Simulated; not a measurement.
# CsH (rocksalt type): optics runs under varied settings

Which of these optics inputs for CsH (rocksalt type) end well? Each is run as it stands.

Method: plane waves, PAW; the settings change from run to run, as each input shows.

## 1. Starting point

The structure is cubic, space group Fm-3m (No. 225). The conventional cell has a = 6.379 Å, b = 6.379 Å, c = 6.379 Å, α = 90.00°, β = 90.00°, γ = 90.00°. Cs (site symmetry m-3m) has 6 H at 3.19 Å in its first shell of neighbours. H (site symmetry m-3m) is surrounded by 6 Cs at 3.19 Å.

As a file:

```
Cs H
1.0
     0.00000    3.18927    3.18927
     3.18927    0.00000    3.18927
     3.18927    3.18927    0.00000
Cs H
1 1
Direct
  0.00000 0.00000 0.00000
  0.50000 0.50000 0.50000
```

Cell and atoms come from an earlier r2SCAN relaxation. No run includes spin-orbit coupling, which matters for Cs.

For scale, an earlier run with the standard settings (PBE, 6×6×6, gaussian width 0.1 eV, scissors 0 eV) gave ε∞ 3.23; tallest peak of ε₂: 4.5 at 12.70 eV.

## 2. Run 1

input.yaml reads:

```yaml
crystal:
  lattice:
    - [0.0, 3.1892664561, 3.1892664561]
    - [3.1892664561, 0.0, 3.1892664561]
    - [3.1892664561, 3.1892664561, 0.0]
  atoms:
    - { symbol: Cs, position: [0.0, 0.0, 0.0] }
    - { symbol: H, position: [0.5, 0.5, 0.5] }
kpoints:
  mp_grid: { grid: [4, 4, 4] }
hamiltonian:
  xc: r2scan
scf:
  occupations: { method: fixed }
output:
  optics:
    e_range: [0.5, 6]
    de: 0.2
    sigma: 5
    scissors: 1.5
    scheme: gaussian
    bands: { spectra_wanted_up_to: 6 }
```

Started as:

```bash
$ dft run input.yaml --threads 4 --pin off --max-ram 3686MiB --backend cpu --events-out ev --progress --plain --runs-dir out
```

Standard output:

```text
Warning: RAYON_NUM_THREADS=4 ignored (pool sized by the plan → 4); use --threads N
Engine: dft, aarch64-unknown-linux-gnu
Pseudopotentials: kind: paw
Pseudopotential: Cs, paw, valence charge 9, recommended cutoff 500 eV (meta_gga), Cs.paw
Pseudopotential: H, paw, valence charge 1, recommended cutoff 500 eV (meta_gga), H.paw
Functional definition: r2SCAN
  parameter k0 = 0.174
  parameter k1 = 0.065
  parameter a1 = 4.9479
  exchange = r2scan_x(k0 = k0, k1 = k1, a1 = a1)
  correlation = r2scan_c
Crystal: 2 atoms, lattice volume = 64.879 Å³
Basis set: ecut = 500 eV, 1639 PW (Γ), exchange–correlation on 144×144×144 points (64 copies of the dense FFT grid, shifted against one another)
Bands: 9, of which v1, the nominal top of the filled ones, is band 5 counted from 1 (4 counted from 0)
Symmetry: 48 space group operations
Space group: Fm-3m (ITA 225), of the structure as read, at distance tolerance 4.0e-5 Å
k-points: 8 of 64
Non-local potential: Cs, projectors of the file, l = 0: 3, l = 1: 2, l = 2: 2, l = 3: 2
Non-local potential: H, projectors of the file, l = 0: 2, l = 1: 1
PAW form: soft (Blöchl's): semilocal exchange-correlation on the pseudo side does not see the compensation charge
PAW frozen core: Cs, regenerated for the run's functional (the file was generated under x = pbe(κ = 0.804, μ = 0.2195149727645171), c = pbe(β = 0.06672455060314922))
PAW one-centre angular grid: Cs, 302 points (default); XC on 160 Gauss nodes
PAW one-centre angular grid: H, 302 points (default); XC on 160 Gauss nodes
Initial density: superposition of atomic densities (neutral atoms: chi_scale 0, normalization atom), corrected by the library's trained network
Initial wavefunctions: pseudopotential atomic-orbital guess
Functional: x = r2scan, c = r2scan; τ floored in thin density (d = 2e-4 eV/Å³)
SCF iter   1: F=—  HF=-5702.386172 eV  |F-HF|=—  |Δ(HF+E_count)|=         —  Δρ=3.49e-3  dr2=1.12e-2  dr2_τ=7.16e-4  ethr=1.77e-3  ⟨swp⟩=5.0  Hψ=476  notcnv=0  defer=13
preconditioner: auto → none  [insulator: Δε(μ)=2.767 eV  Ē_g=12.076 eV  n_scr=14 (ndim 8)  ℏωp=13.0 eV  f_vac=0.020  ε∞_Penn≈2.2]
SCF iter   2: F=—  HF=-5702.389825 eV  |F-HF|=—  |Δ(HF+E_count)|=   3.65e-3  Δρ=9.78e-4  dr2=3.99e-4  dr2_τ=7.60e-5  ethr=1.12e-4  ⟨swp⟩=2.5  Hψ=195  notcnv=0  defer=13
SCF iter   3: F=—  HF=-5702.389955 eV  |F-HF|=—  |Δ(HF+E_count)|=   1.30e-4  Δρ=3.85e-4  dr2=4.46e-5  dr2_τ=9.31e-6  ethr=3.99e-6  ⟨swp⟩=2.0  Hψ=127  notcnv=0  defer=13
SCF iter   4: F=—  HF=-5702.390005 eV  |F-HF|=—  |Δ(HF+E_count)|=   4.92e-5  Δρ=4.37e-5  dr2=6.57e-7  dr2_τ=4.25e-8  ethr=4.46e-7  ⟨swp⟩=2.5  Hψ=131  notcnv=0  defer=13
SCF iter   5: F=—  HF=-5702.390005 eV  |F-HF|=—  |Δ(HF+E_count)|=   8.69e-7  Δρ=6.08e-6  dr2=1.37e-8  dr2_τ=1.16e-9  ethr=6.57e-9  ⟨swp⟩=2.1  Hψ=110  notcnv=0  defer=3
SCF iter   6: F=—  HF=-5702.390005 eV  |F-HF|=—  |Δ(HF+E_count)|=   3.43e-8  Δρ=1.43e-6  dr2=8.27e-10  dr2_τ=1.18e-10  ethr=1.37e-10  ⟨swp⟩=2.0  Hψ=112  notcnv=0  defer=3
SCF iter   7: F=—  HF=-5702.390005 eV  |F-HF|=—  |Δ(HF+E_count)|=   3.24e-9  Δρ=2.58e-7  dr2=3.44e-11  dr2_τ=4.08e-12  ethr=8.27e-12  ⟨swp⟩=2.0  Hψ=110  notcnv=0  defer=3
SCF iter   8: F=-5702.390005 eV  HF=-5702.390005 eV  |F-HF|=1.82e-12  |Δ(HF+E_count)|=  7.73e-11  Δρ=4.74e-8  dr2=1.13e-12  dr2_τ=6.73e-14  ethr=1.00e-12  ⟨swp⟩=5.8  Hψ=417  notcnv=0
SCF 1 converged in 8 iterations: F = -5702.390005 eV  dr2 = 1.13e-12
NSCF: frozen V_eff on 8 k-points
Optics k sum: 0 of 8 k-points
[...]
NSCF: frozen V_eff on 1 k-points
output.optics: what the bands over the 29 summed would add to eps1, eps2 and the energy-loss function is held between a lower and an upper bound (2 Lanczos steps). eps1, eps2 and their loss function (loss_summed_bands) are given on every row as the summed bands alone make them. Along an axis, on a row where the two bounds hold the loss function to about 1 % of the greater of itself and 0.5 % of |1/eps|, its cell (loss_completed) is given, with the completed eps1 and eps2 that it is formed of (a cell that is left empty reads nan in the table and null in the record). The two bounds hold it so along every axis on all 28 rows up to 6.000 eV. The run works to bound the rows up to 6.000 eV and no higher ones: a peak of the loss function over that energy may be left empty with no warning. To have the run work for it, set output.optics.bands.spectra_wanted_up_to to a higher energy. perfect_screening_sum, loss_f_sum_n_eff and, beside carriers, perfect_screening_limit are those of loss_summed_bands: over the bounded function the two sums would run over rows that are not all bounded, and lack what the bands left out lay past the top of the energy grid. Bounded is said of the bands left out alone, which are those that the basis at basis.ecutwfc holds: it says nothing of that cutoff, of the k-point mesh, of what the sum inside its cells errs by (eps2_relative_error), of the factors of all_electron_strengths, nor of how far the SCF is converged. The bands left out are taken at the k-points, and what their mean over the points' cells stands off that by is in neither bound: the run's estimate of it, which the test of a row counts in, is 0.00 % of |eps| at the most among the values given; where the mean stood off by over 0.5 % the points' spread read 0.1 to 3 times that
SCF converged after 8 iterations
Free energy (F): -5702.390005 eV
Harris-Foulkes:  -5702.390005 eV  (|F-HF|=1.82e-12)
Internal energy: -5702.390005 eV  (E = F + TS)
E sigma→0 (E₀):  -5702.390005 eV
Fermi energy:    3.049542 eV
--- Per-component energies (eV) ---
  E_band       = -65.634881
  E_kinetic    = 155.553015
  E_local      = -264.874745  (includes V_loc(G=0)·N_el)
  E_nonlocal   = 30.523331
  E_hartree    = 88.398370
  E_xc         = -171.833292
  E_vxc        = -150.528246  (∫ρ·V_xc dr)
  E_paw        = -5093.698847  (= ΣΔE_a)
  E_vpaw       = -20.289440  (= ΣTr[D̂ρ^β])
  E_aug_tail   = -0.000366  (compensation charges beyond the density's cutoff)
  E_vtau       = 7.184826  (kinetic-family band-sum trace: ∫τ·v_τ [+ j·A + Jᵃ·Aᵃ] dr)
  E_ewald      = -446.507350
  E_core_change = 0.049879  (= ΣΔE_core)
  E_smearing   = -0.000000  (= −TS)
  E_closure    = 0.000000  (closes the sum)
  Σ components = -5702.390005   (vs F -5702.390005, Δ=0.00e0)
--- Band table (eV; the first three rows and the last of 8) ---
  k-point 0: bands = ["-19.0002", "-5.1019", "-5.1019", "-5.1019", "1.4162", "8.7515", "8.7515", "8.7515", "9.3958"]
  k-point 1: bands = ["-18.9601", "-5.5483", "-5.1482", "-5.1482", "2.1960", "7.0598", "8.7967", "8.7967", "9.3785"]
  k-point 2: bands = ["-18.9193", "-5.9351", "-5.1935", "-5.1935", "3.0495", "5.7298", "8.3149", "8.3149", "10.6770"]
  k-point 7: bands = ["-18.8934", "-5.5966", "-5.5966", "-5.4149", "2.3345", "7.6208", "7.6208", "8.8150", "12.0140"]
```

It took 3.3 s on 4 threads of Arm Neoverse V1, shared host; peak memory 0.51 GiB.

From the head of optics.tsv:

```
# eps_inf(xx yy zz) = 2.877204 2.877204 2.877204
# eps_inf_bands = all
# eps_inf_summed_bands(xx yy zz) = 2.866960 2.866960 2.866960
# eps_inf_completed(xx yy zz) = 2.877204 2.877204 2.877204
# eps2_relative_error = 0.0020
# eps_inf_relative_error = 0.0071
# f_sum_n_eff(xx yy zz) = 10.456498 10.456498 10.456498 of n_electrons = 10.000000
# n_bands = 29
# n_bands_set_by = photon_energy
# valid_up_to_ev = 9.346250
# least_direct_gap_ev = 2.680271e0 at k(fractional) = 0.000000 0.000000 -0.500000, k_point = 2, channel = 0, bands = 4 5 (counted from 0)
```

The dielectric function from optics.tsv (isotropic):

```tsv
E (eV)	ε₂ xx	ε₁ xx
0.60	0.10	2.87
0.80	0.13	2.87
1.00	0.16	2.86
1.20	0.20	2.86
1.40	0.23	2.86
1.60	0.26	2.86
1.80	0.30	2.86
2.00	0.33	2.85
2.20	0.37	2.85
2.40	0.40	2.85
2.60	0.44	2.84
2.80	0.48	2.83
3.00	0.51	2.83
3.20	0.55	2.82
3.40	0.59	2.81
3.60	0.63	2.80
3.80	0.66	2.78
4.00	0.70	2.77
4.20	0.74	2.76
4.40	0.78	2.74
4.60	0.81	2.72
4.80	0.85	2.70
5.00	0.88	2.68
5.20	0.92	2.66
5.40	0.95	2.64
5.60	0.99	2.61
5.80	1.02	2.59
6.00	1.05	2.56
```

**Diagnosis.** No error, yet the numbers are spoiled by the input. A broadening of 5 eV washes out every line. Fix: take about 0.1 eV.

## 3. Run 2

input.yaml reads:

```yaml
crystal:
  lattice:
    - [0.0, 3.1892664561, 3.1892664561]
    - [3.1892664561, 0.0, 3.1892664561]
    - [3.1892664561, 3.1892664561, 0.0]
  atoms:
    - { symbol: Cs, position: [0.0, 0.0, 0.0] }
    - { symbol: H, position: [0.5, 0.5, 0.5] }
kpoints:
  mp_grid: { grid: [6, 6, 6] }
hamiltonian:
  xc: lda
scf:
  occupations: { method: fixed }
output:
  optics:
    e_range: [0.5, 30]
    de: 0.1
    sigma: 0.25
    scissors: 1.5
    scheme: fermi_dirac
    bands: { spectra_wanted_up_to: 30 }
```

Started as:

```bash
$ dft run input.yaml --threads 4 --pin off --max-ram 3686MiB --backend cpu --events-out ev --progress --plain --runs-dir out
```

Standard output:

```text
Warning: RAYON_NUM_THREADS=4 ignored (pool sized by the plan → 4); use --threads N
[... 2 set-up lines as earlier in the session ...]
Pseudopotential: Cs, paw, valence charge 9, recommended cutoff 420 eV (normal), Cs.paw
Pseudopotential: H, paw, valence charge 1, recommended cutoff 420 eV (normal), H.paw
Functional definition: SPW92
  exchange = slater_x
  correlation = pw_c
Crystal: 2 atoms, lattice volume = 64.879 Å³
Basis set: ecut = 420 eV, 1243 PW (Γ)
Bands: 9, of which v1, the nominal top of the filled ones, is band 5 counted from 1 (4 counted from 0)
[... 2 set-up lines as earlier in the session ...]
k-points: 16 of 216
[... 3 set-up lines as earlier in the session ...]
PAW frozen core: Cs, regenerated for the run's functional, and the local potential with it (the file was generated under x = pbe(κ = 0.804, μ = 0.2195149727645171), c = pbe(β = 0.06672455060314922))
PAW one-centre angular grid: Cs, 194 points (default); XC on 64 Gauss nodes
PAW one-centre angular grid: H, 110 points (default); XC on 64 Gauss nodes
[... 2 set-up lines as earlier in the session ...]
Functional: x = slater, c = lda
SCF iter   1: F=—  HF=-5520.905675 eV  |F-HF|=—  |Δ(HF+E_count)|=         —  Δρ=7.79e-3  dr2=4.27e-2  ethr=1.77e-3  ⟨swp⟩=4.1  Hψ=917  notcnv=0  defer=28
preconditioner: auto → none  [insulator: Δε(μ)=1.738 eV  Ē_g=11.231 eV  n_scr=14 (ndim 8)  ℏωp=13.0 eV  f_vac=0.018  ε∞_Penn≈2.3]
SCF iter   2: F=—  HF=-5520.890733 eV  |F-HF|=—  |Δ(HF+E_count)|=   1.49e-2  Δρ=1.46e-3  dr2=1.04e-3  ethr=4.27e-4  ⟨swp⟩=1.7  Hψ=293  notcnv=0  defer=28
SCF iter   3: F=—  HF=-5520.890518 eV  |F-HF|=—  |Δ(HF+E_count)|=   2.15e-4  Δρ=4.81e-4  dr2=9.95e-5  ethr=1.04e-5  ⟨swp⟩=1.8  Hψ=176  notcnv=0  defer=28
SCF iter   4: F=—  HF=-5520.890493 eV  |F-HF|=—  |Δ(HF+E_count)|=   2.49e-5  Δρ=5.14e-5  dr2=8.10e-7  ethr=9.95e-7  ⟨swp⟩=1.1  Hψ=149  notcnv=0  defer=23
SCF iter   5: F=—  HF=-5520.890493 eV  |F-HF|=—  |Δ(HF+E_count)|=   1.15e-7  Δρ=4.54e-6  dr2=5.25e-9  ethr=8.10e-9  ⟨swp⟩=2.1  Hψ=224  notcnv=0  defer=5
SCF iter   6: F=—  HF=-5520.890493 eV  |F-HF|=—  |Δ(HF+E_count)|=  2.77e-10  Δρ=3.96e-7  dr2=1.08e-10  ethr=5.25e-11  ⟨swp⟩=2.8  Hψ=217  notcnv=0  defer=5
SCF iter   7: F=-5520.890493 eV  HF=-5520.890493 eV  |F-HF|=5.46e-12  |Δ(HF+E_count)|=  2.73e-12  Δρ=1.16e-7  dr2=7.75e-12  ethr=1.00e-12  ⟨swp⟩=5.4  Hψ=736  notcnv=0
SCF 1 converged in 7 iterations: F = -5520.890493 eV  dr2 = 7.75e-12
NSCF: frozen V_eff on 16 k-points
Optics k sum: 0 of 16 k-points
[...]
NSCF: frozen V_eff on 1 k-points
NSCF: frozen V_eff on 1 k-points
output.optics: what the bands over the 52 summed would add to eps1, eps2 and the energy-loss function is held between a lower and an upper bound (3 Lanczos steps). eps1, eps2 and their loss function (loss_summed_bands) are given on every row as the summed bands alone make them. Along an axis, on a row where the two bounds hold the loss function to about 1 % of the greater of itself and 0.5 % of |1/eps|, its cell (loss_completed) is given, with the completed eps1 and eps2 that it is formed of (a cell that is left empty reads nan in the table and null in the record). The two bounds hold it so along every axis on all 296 rows up to 30.000 eV. The run works to bound the rows up to 30.000 eV and no higher ones: a peak of the loss function over that energy may be left empty with no warning. To have the run work for it, set output.optics.bands.spectra_wanted_up_to to a higher energy. perfect_screening_sum, loss_f_sum_n_eff and, beside carriers, perfect_screening_limit are those of loss_summed_bands: over the bounded function the two sums would run over rows that are not all bounded, and lack what the bands left out lay past the top of the energy grid. Bounded is said of the bands left out alone, which are those that the basis at basis.ecutwfc holds: it says nothing of that cutoff, of the k-point mesh, of what the sum inside its cells errs by (eps2_relative_error), of the factors of all_electron_strengths, nor of how far the SCF is converged. The bands left out are taken at the k-points, and what their mean over the points' cells stands off that by is in neither bound: the run's estimate of it, which the test of a row counts in, is 0.00 % of |eps| at the most among the values given; where the mean stood off by over 0.5 % the points' spread read 0.1 to 3 times that
SCF converged after 7 iterations
Free energy (F): -5520.890493 eV
Harris-Foulkes:  -5520.890493 eV  (|F-HF|=5.46e-12)
Internal energy: -5520.890493 eV  (E = F + TS)
E sigma→0 (E₀):  -5520.890493 eV
Fermi energy:    3.081393 eV
--- Per-component energies (eV) ---
  E_band       = -62.875104
  E_kinetic    = 154.643830
  E_local      = -267.080274  (includes V_loc(G=0)·N_el)
  E_nonlocal   = 33.753622
  E_hartree    = 88.542071
  E_xc         = -181.242153
  E_vxc        = -137.620830  (∫ρ·V_xc dr)
  E_paw        = -4903.269769  (= ΣΔE_a)
  E_vpaw       = -23.654526  (= ΣTr[D̂ρ^β])
  E_aug_tail   = -0.001025  (compensation charges beyond the density's cutoff)
  E_ewald      = -446.507350
  E_core_change = 0.270556  (= ΣΔE_core)
  E_smearing   = -0.000000  (= −TS)
  E_closure    = 0.000000  (closes the sum)
  Σ components = -5520.890493   (vs F -5520.890493, Δ=0.00e0)
--- Band table (eV; the first three rows and the last of 16) ---
  k-point 0: bands = ["-18.4242", "-4.8053", "-4.8053", "-4.8053", "1.2211", "8.0930", "8.0930", "8.0930", "8.7455"]
  k-point 1: bands = ["-18.4048", "-5.0508", "-4.8299", "-4.8299", "1.6490", "7.1937", "8.2362", "8.2362", "8.5288"]
  k-point 2: bands = ["-18.3656", "-5.4803", "-4.8782", "-4.8782", "2.5324", "5.7606", "7.8989", "7.8989", "9.0511"]
  k-point 15: bands = ["-18.3204", "-5.4392", "-5.2095", "-5.1208", "2.2086", "6.4565", "7.6107", "8.4507", "11.2768"]
```

Wall time 4 s (4 threads of Arm Neoverse V1, shared host); peak memory 0.52 GiB.

optics.tsv begins:

```
# eps_inf(xx yy zz) = 3.019477 3.019477 3.019477
# eps_inf_bands = all
# eps_inf_summed_bands(xx yy zz) = 3.017473 3.017473 3.017473
# eps_inf_completed(xx yy zz) = 3.019477 3.019477 3.019477
# eps2_relative_error = 0.0014
# eps_inf_relative_error = 0.0038
# f_sum_n_eff(xx yy zz) = 10.396246 10.396246 10.396246 of n_electrons = 10.000000
# n_bands = 52
# n_bands_set_by = photon_energy
# valid_up_to_ev = 36.673943
# least_direct_gap_ev = 1.955073e0 at k(fractional) = 0.000000 0.000000 -0.500000, k_point = 3, channel = 0, bands = 4 5 (counted from 0)
```

The dielectric function from optics.tsv (isotropic), one row in 18 (narrow peaks fall between the rows):

```csv
E (eV),ε₂ xx,ε₁ xx
1.90,0.00,3.21
3.70,0.84,4.13
5.50,1.74,3.14
7.30,2.81,1.62
9.10,1.16,1.20
10.90,0.62,1.95
12.70,2.88,2.45
14.50,2.47,0.50
16.30,1.73,0.37
18.10,1.51,-0.20
19.90,0.63,-0.25
21.70,0.41,0.13
23.50,0.19,0.26
25.30,0.07,0.45
27.10,0.14,0.52
28.90,0.12,0.60
```

Tallest peaks of ε₂: 2.8 at 7.20 eV, 2.9 at 12.90 eV, 2.9 at 13.90 eV.

[end of part 1 of 2]
